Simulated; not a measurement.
# GdRe (CsCl type): the equilibrium volume, part 3 of 4

At what volume is GdRe (CsCl type) free of pressure? The start comes from a prototype table, not from a measured structure.

DFT PBE+U (U_eff = 6 eV on Gd 4f), scalar-relativistic, plane waves, PAW. Earlier steps stand in the parts before.

## (4) Volume 21.408 Å³/atom

input.yaml

```yaml
crystal:
  lattice:
    - [3.4984111723, 0.0, 0.0]
    - [0.0, 3.4984111723, 0.0]
    - [0.0, 0.0, 3.4984111723]
  atoms:
    - { symbol: Gd, position: [0.0, 0.0, 0.0], spin: 7.81 }
    - { symbol: Re, position: [0.5, 0.5, 0.5] }
basis:
  ecutwfc: 420
  ecutrho_ratio: 4
kpoints:
  mp_grid: { grid: [8, 8, 8] }
hamiltonian:
  xc: pbe
  hubbard:
    sites:
      - { species: Gd, l: f, u_eff: 6.0, starting_ns: start.occupation_matrices }
    ns_hold: { iters: 6 }
scf:
  occupations: { method: gaussian, width: 0.05 }
  lower_state_search: "off"
output:
  forces: true
  stress: true
  eigenvalues: true
  populations: true
  hubbard: { sites: [{ species: Gd, l: f }] }
magnetization:
  spin_polarized: true
```

The open shells start from the occupation matrices of the run at the neighbouring geometry (file start.occupation_matrices).

Launch:

```bash
$ dft run input.yaml --threads 2 --pin off --max-ram 2662MiB --backend cpu --events-out ev --progress --plain --runs-dir out
```

Log:

```text
Warning: RAYON_NUM_THREADS=2 ignored (pool sized by the plan → 2); use --threads N
Gd: projections on atomic orbitals take those of the free atom [Kr 4d10] 4f7 5s2 5p6 5d1 6s2, of charge +0.00 (hamiltonian.pseudopotentials.projection_atoms); the dataset's partial waves leave at most 2.5e-4 of an orbital's norm unspanned inside its sphere
Re: projections on atomic orbitals take those of the free atom [Kr 4d10 4f14] 5s2 5p6 5d5 6s2, of charge +0.00 (hamiltonian.pseudopotentials.projection_atoms); the dataset's partial waves leave at most 7.1e-5 of an orbital's norm unspanned inside its sphere
hamiltonian.hubbard.sites[].starting_ns: atoms 0 take their starting occupation matrices from start.occupation_matrices, whose run converged (SHA-256 )
Engine: dft, aarch64-unknown-linux-gnu
Pseudopotentials: kind: paw
Pseudopotential: Gd, paw, valence charge 18, recommended cutoff 420 eV (normal), Gd.paw
Pseudopotential: Re, paw, valence charge 15, recommended cutoff 420 eV (normal), Re.paw
Functional definition: PBE
  parameter kappa = 0.804
  parameter beta = 0.06672455060314922
  exchange = pbe_x(kappa = kappa, mu = beta*pi^2/3)
  correlation = pbe_c(beta = beta)
Crystal: 2 atoms, lattice volume = 42.817 Å³
Basis set: ecut = 420 eV, 847 PW (Γ), exchange–correlation on 48×48×48 points (8 copies of the dense FFT grid, shifted against one another)
Bands: 25, of which v1, the nominal top of the filled ones, is band 17 counted from 1 (16 counted from 0)
Symmetry: 48 space group operations
Space group: Pm-3m (ITA 221), of the structure as read, at distance tolerance 3.5e-5 Å
Magnetic group: BNS 221.92 (UNI 1594), of the structure as read, at distance tolerance 3.5e-5 Å
k-points: 35 of 512
Non-local potential: Gd, projectors of the file, l = 0: 3, l = 1: 2, l = 2: 2, l = 3: 3
Non-local potential: Re, projectors of the file, l = 0: 3, l = 1: 2, l = 2: 2, l = 3: 1
PAW form: soft (Blöchl's): semilocal exchange-correlation on the pseudo side does not see the compensation charge
PAW one-centre angular grid: Gd, 590 points (default); XC on 64 Gauss nodes
PAW one-centre angular grid: Re, 590 points (default); XC on 64 Gauss nodes
Initial density: superposition of atomic densities (chi_scale 0.1, normalization cell)
Starting moments: Σ|m| = 7.81 μB on 1 of 2 sites
Initial wavefunctions: pseudopotential atomic-orbital guess
Functional: x = pbe(κ = 0.804, μ = 0.2195149727645171), c = pbe(β = 0.06672455060314922)
SCF iter   1: F=—  HF=-20196.478524 eV  |F-HF|=—  |Δ(HF+E_count)|=         —  Δρ=2.41e-1 (↑1.83e-1 ↓2.41e-1)  dr2=1.75e0  dr2_m=1.75e1  M=7.756 μB ∫|m|=7.775 μB  β_m=1.00  ethr=3.10e-3  ⟨swp⟩=5.4  Hψ=6607  notcnv=0
preconditioner: auto → Kerker (q_TF=auto, 2.612 Å⁻¹)  [metal: Δε(μ)=0.042 eV  Ē_g=11.244 eV  σ=0.050 eV  W_gap=0.40  n_scr=18 (ndim 8)  ℏωp=27.2 eV  f_vac=0.000  D(μ)=2.36/eV (n_scr^D=26)]
spin=Collinear: Kerker preconditioning applied to the charge; magnetization (m = ρ↑ − ρ↓) channel mixes plain (no charge-response kernel on spin).
SCF iter   2: F=—  HF=-20193.390717 eV  |F-HF|=—  |Δ(HF+E_count)|=    3.09e0  Δρ=3.89e-2 (↑1.45e-2 ↓3.89e-2)  dr2=6.51e-1  dr2_m=1.50e-1  M=7.471 μB ∫|m|=7.499 μB  β_m=0.30  ethr=3.10e-3  ⟨swp⟩=2.5  Hψ=4033  notcnv=0  defer=66
SCF iter   3: F=—  HF=-20196.394045 eV  |F-HF|=—  |Δ(HF+E_count)|=    3.00e0  Δρ=2.00e-2 (↑1.61e-2 ↓2.00e-2)  dr2=6.33e-2  dr2_m=1.14e-1  M=7.410 μB ∫|m|=7.446 μB  β_m=0.30  ethr=1.97e-3  ⟨swp⟩=2.5  Hψ=3356  notcnv=0  defer=70
SCF iter   4: F=—  HF=-20197.682557 eV  |F-HF|=—  |Δ(HF+E_count)|=    1.29e0  Δρ=1.36e-2 (↑1.36e-2 ↓1.17e-2)  dr2=1.60e-2  dr2_m=6.00e-2  M=7.361 μB ∫|m|=7.404 μB  β_m=0.30  ethr=1.92e-4  ⟨swp⟩=2.9  Hψ=3856  notcnv=0  defer=68
SCF iter   5: F=—  HF=-20198.280784 eV  |F-HF|=—  |Δ(HF+E_count)|=   5.98e-1  Δρ=9.37e-3 (↑9.37e-3 ↓7.10e-3)  dr2=1.48e-3  dr2_m=2.62e-2  M=7.325 μB ∫|m|=7.383 μB  β_m=0.30  ethr=4.83e-5  ⟨swp⟩=3.0  Hψ=3662  notcnv=0  defer=68
SCF iter   6: F=—  HF=-20198.562658 eV  |F-HF|=—  |Δ(HF+E_count)|=   2.82e-1  Δρ=7.21e-3 (↑7.21e-3 ↓4.33e-3)  dr2=2.73e-3  dr2_m=1.28e-2  M=7.300 μB ∫|m|=7.370 μB  β_m=0.30  ethr=4.49e-6  ⟨swp⟩=2.1  Hψ=3215  notcnv=0  defer=68
Mixer restart at iter 6: flushing history
spin-set hold released at iteration 6 (site moments contracting): the magnetisation degrees of freedom join the quasi-Newton model from the next iteration; the mixer history was flushed
SCF iter   7: F=—  HF=-20198.702722 eV  |F-HF|=—  |Δ(HF+E_count)|=   1.40e-1  Δρ=5.45e-3 (↑5.45e-3 ↓2.70e-3)  dr2=2.54e-3  dr2_m=6.31e-3  M=7.278 μB ∫|m|=7.363 μB  β_m=0.30  ethr=4.49e-6  ⟨swp⟩=2.1  Hψ=3304  notcnv=0  defer=68
Mixer restart at iter 7: flushing history
SCF iter   8: F=—  HF=-20198.843005 eV  |F-HF|=—  |Δ(HF+E_count)|=         —  Δρ=1.78e-3 (↑1.07e-3 ↓1.78e-3)  dr2=4.70e-4  dr2_m=7.07e-4  M=7.217 μB ∫|m|=7.350 μB  β_m=0.30  ethr=4.49e-6  ⟨swp⟩=2.6  Hψ=3419  notcnv=0  defer=68
SCF iter   9: F=—  HF=-20198.842984 eV  |F-HF|=—  |Δ(HF+E_count)|=   2.03e-5  Δρ=1.38e-3 (↑1.05e-3 ↓1.38e-3)  dr2=1.23e-4  dr2_m=5.59e-4  M=7.207 μB ∫|m|=7.354 μB  β_m=0.57  ethr=1.43e-6  ⟨swp⟩=2.1  Hψ=2909  notcnv=0  defer=68
SCF iter  10: F=—  HF=-20198.843544 eV  |F-HF|=—  |Δ(HF+E_count)|=   5.59e-4  Δρ=7.98e-4 (↑7.98e-4 ↓7.52e-4)  dr2=5.52e-6  dr2_m=2.35e-4  M=7.178 μB ∫|m|=7.368 μB  β_m=0.69  ethr=3.74e-7  ⟨swp⟩=2.0  Hψ=2862  notcnv=0  defer=68
SCF iter  11: F=—  HF=-20198.843904 eV  |F-HF|=—  |Δ(HF+E_count)|=   3.60e-4  Δρ=5.97e-4 (↑5.21e-4 ↓5.97e-4)  dr2=8.08e-6  dr2_m=1.22e-4  M=7.152 μB ∫|m|=7.384 μB  β_m=0.85  ethr=1.67e-8  ⟨swp⟩=3.1  Hψ=3163  notcnv=0  defer=68
SCF iter  12: F=—  HF=-20198.844113 eV  |F-HF|=—  |Δ(HF+E_count)|=   2.09e-4  Δρ=3.71e-4 (↑3.71e-4 ↓3.02e-4)  dr2=7.35e-6  dr2_m=4.41e-5  M=7.129 μB ∫|m|=7.401 μB  β_m=0.92  ethr=1.67e-8  ⟨swp⟩=2.9  Hψ=3022  notcnv=0  defer=68
SCF iter  13: F=—  HF=-20198.844226 eV  |F-HF|=—  |Δ(HF+E_count)|=   1.13e-4  Δρ=6.47e-5 (↑6.47e-5 ↓5.32e-5)  dr2=1.88e-6  dr2_m=8.15e-7  M=7.097 μB ∫|m|=7.426 μB  β_m=0.96  ethr=1.67e-8  ⟨swp⟩=3.5  Hψ=3260  notcnv=0  defer=68
SCF iter  14: F=—  HF=-20198.844226 eV  |F-HF|=—  |Δ(HF+E_count)|=   5.91e-8  Δρ=1.68e-5 (↑1.68e-5 ↓6.79e-6)  dr2=2.42e-7  dr2_m=3.41e-8  M=7.097 μB ∫|m|=7.426 μB  β_m=0.98  ethr=5.70e-9  ⟨swp⟩=2.0  Hψ=2605  notcnv=0  defer=68
SCF iter  15: F=-20198.844226 eV  HF=-20198.844226 eV  |F-HF|=6.81e-9  |Δ(HF+E_count)|=   7.03e-8  Δρ=4.57e-6 (↑4.57e-6 ↓2.54e-6)  dr2=1.38e-8  dr2_m=2.63e-9  M=7.096 μB ∫|m|=7.427 μB  ethr=3.03e-10  ⟨swp⟩=9.6  Hψ=7671  notcnv=0
SCF 1 converged in 15 iterations: F = -20198.844226 eV  dr2 = 1.38e-8
SCF converged after 15 iterations
Magnetization: 7.0964 μB (20.0482 up, 12.9518 down)
Absolute magnetization: 7.4272 μB (∫|ρ↑−ρ↓|, with the PAW one-centre terms)
Spin contamination: 0.1165 ħ² per cell (⟨S²⟩ above its minimum at these occupations)
Per-site moments (μB) at R_I (Å): [(7.092034818945439, 1.2497565910892283), (-0.16307399322293448, 1.2497565910892283)]
Free energy (F): -20198.844226 eV
Harris-Foulkes:  -20198.844226 eV  (|F-HF|=6.81e-9)
Internal energy: -20198.840732 eV  (E = F + TS)
E sigma→0 (E₀):  -20198.842479 eV
Entropy (-TS):   -0.003494 eV (-1.747 meV/atom)
Fermi energy:    17.079668 eV
--- Per-component energies (eV) ---
  E_band       = -107.177627
  E_kinetic    = 945.362644
  E_local      = -2715.197243  (includes V_loc(G=0)·N_el)
  E_nonlocal   = 337.954687
  E_hartree    = 1073.656566
  E_xc         = -636.743626
  E_vxc        = -556.568956  (∫ρ·V_xc dr)
  E_hubbard    = 0.118698  (on-site DFT+U / exact-exchange correction)
  E_vhub       = -20.828514  (the Hubbard potential's part of the band-sum identity)
  E_paw        = -15107.034376  (= ΣΔE_a)
  E_vpaw       = -245.209356  (= ΣTr[D̂ρ^β])
  E_aug_tail   = -0.000078  (compensation charges beyond the density's cutoff)
  E_ewald      = -4096.958003
  E_smearing   = -0.003494  (= −TS)
  E_closure    = 0.000000  (closes the sum)
  Σ components = -20198.844226   (vs F -20198.844226, Δ=0.00e0)
--- Specified on-site occupations, and those of the state reported ---
  electrons in the specified blocks: 7.0207 specified, 7.0220 found
  site 0 (l=f) ↓: largest change of an orbital's occupation 0.0005; electrons 0.0282 specified, 0.0308 found; spectral distance 0.0010
  site 0 (l=f) ↑: largest change of an orbital's occupation 0.0004; electrons 6.9925 specified, 6.9911 found; spectral distance 0.0006
--- Forces (eV/Å), atoms counted from 1 ---
  atom   1  Gd    -0.00000000     0.00000000    -0.00000000
  atom   2  Re     0.00000000    -0.00000000     0.00000000
  max |Σ_I F_I| component: 6.77e-30 eV/Å
--- Stress (GPa, compression-positive) ---
       -2.226443       0.000000       0.000000
        0.000000      -2.226443       0.000000
        0.000000       0.000000      -2.226443
  P = ⅓ Tr σ = -2.2264 GPa (-22.264 kbar)
--- Band table (eV; the first three rows and the last of 70) ---
  k-point 0 ↑: bands = ["-61.8622", "-26.7921", "-23.7329", "-23.7329", "-23.7329", "-4.0190", "-4.0190", "-4.0190", "10.5107", "10.5107", "10.5107", "10.5544", "10.5544", "10.5544", "10.5822", "10.8556", "13.9212", "13.9212", "17.1927", "17.1927", "17.1927", "20.7720", "20.7720", "24.1979", "24.1979"]
  k-point 1 ↑: bands = ["-61.8621", "-26.7895", "-23.7372", "-23.7320", "-23.7320", "-4.1108", "-4.0156", "-4.0156", "10.4944", "10.5149", "10.5149", "10.5364", "10.5578", "10.5578", "10.5744", "11.1773", "14.0840", "14.1656", "17.1725", "17.1725", "17.2942", "20.3659", "20.8965", "22.7525", "22.7525"]
  k-point 2 ↑: bands = ["-61.8618", "-26.7830", "-23.7476", "-23.7300", "-23.7300", "-4.3250", "-4.0073", "-4.0073", "10.4575", "10.4981", "10.5174", "10.5174", "10.5560", "10.5734", "10.5734", "12.0647", "14.5442", "14.7373", "17.1518", "17.1518", "17.5622", "19.3874", "20.8033", "21.1790", "21.1790"]
  k-point 34 ↓: bands = ["-61.9419", "-23.8856", "-23.8856", "-23.8856", "-23.5680", "-2.2665", "-2.2665", "-2.2665", "16.3622", "16.3622", "16.3622", "16.8149", "16.8149", "16.8149", "18.9060", "18.9060", "19.8970", "21.7311", "21.7311", "21.7311", "21.8638", "21.8638", "21.8638", "22.9164", "26.0219"]
Occupation matrices written to <dir>
--- Löwdin populations: 2 sites ---
  site symbol       q [e]    m [muB]
     0     Gd     18.1246     7.2775
     1     Re     14.7868    -0.1895
  spilling = 0.002686 (of n_electrons = 33.000000)
--- Occupation matrices: 1 shell (run DFT+U table (all-electron-ortho-atomic); ε = 1.25e-4) ---
  Gd0 f_4F: site group Oh (m-3m)
  Gd0 f_4F up     Tr n = 6.9911  λ = 0.997 0.999 0.999 0.999 0.999 0.999 0.999  [xyz 1.00 (A2u 1.00) A2u(1.00) | 3× z3 0.33 (T1u 1.00) T1u(1.00) | 3× z(x2-y2) 0.33 (T2u 1.00) T2u(1.00)]
  Gd0 f_4F dn     Tr n = 0.0308  λ = 0.003 0.003 0.003 0.005 0.006 0.006 0.006  [3× z3 0.33 (T1u 1.00) T1u(1.00) | xyz 1.00 (A2u 1.00) A2u(1.00) | 3× z(x2-y2) 0.33 (T2u 1.00) T2u(1.00)]
  specified occupation → Gd0 f_4F up: matrix, ‖Δ‖_F = 0.0006, Tr Δ = +0.0014, displaced = 0.0007, d_λ = 0.0006; orbital distance = 0.0000
  specified occupation → Gd0 f_4F dn: matrix, ‖Δ‖_F = 0.0010, Tr Δ = -0.0026, displaced = 0.0013, d_λ = 0.0010; orbital distance = 0.0000
  Tr n, λ and their labels are of the run-group-symmetrised matrices; stabiliser: 48 of 96 elements of G0×{1,Θ} (closed), max defect 3.9e-15 at τ = 2.6e-5
```

Wall time 4 s (2 threads of Arm Neoverse V2, shared host); peak memory 0.4 GiB.

In short: volume 21.408 Å³/atom, pressure -2.23 GPa, no gap, spin moments in the atoms' spheres Gd 7.09; Re -0.16 μB.

(Continued in part 4 of 4.)
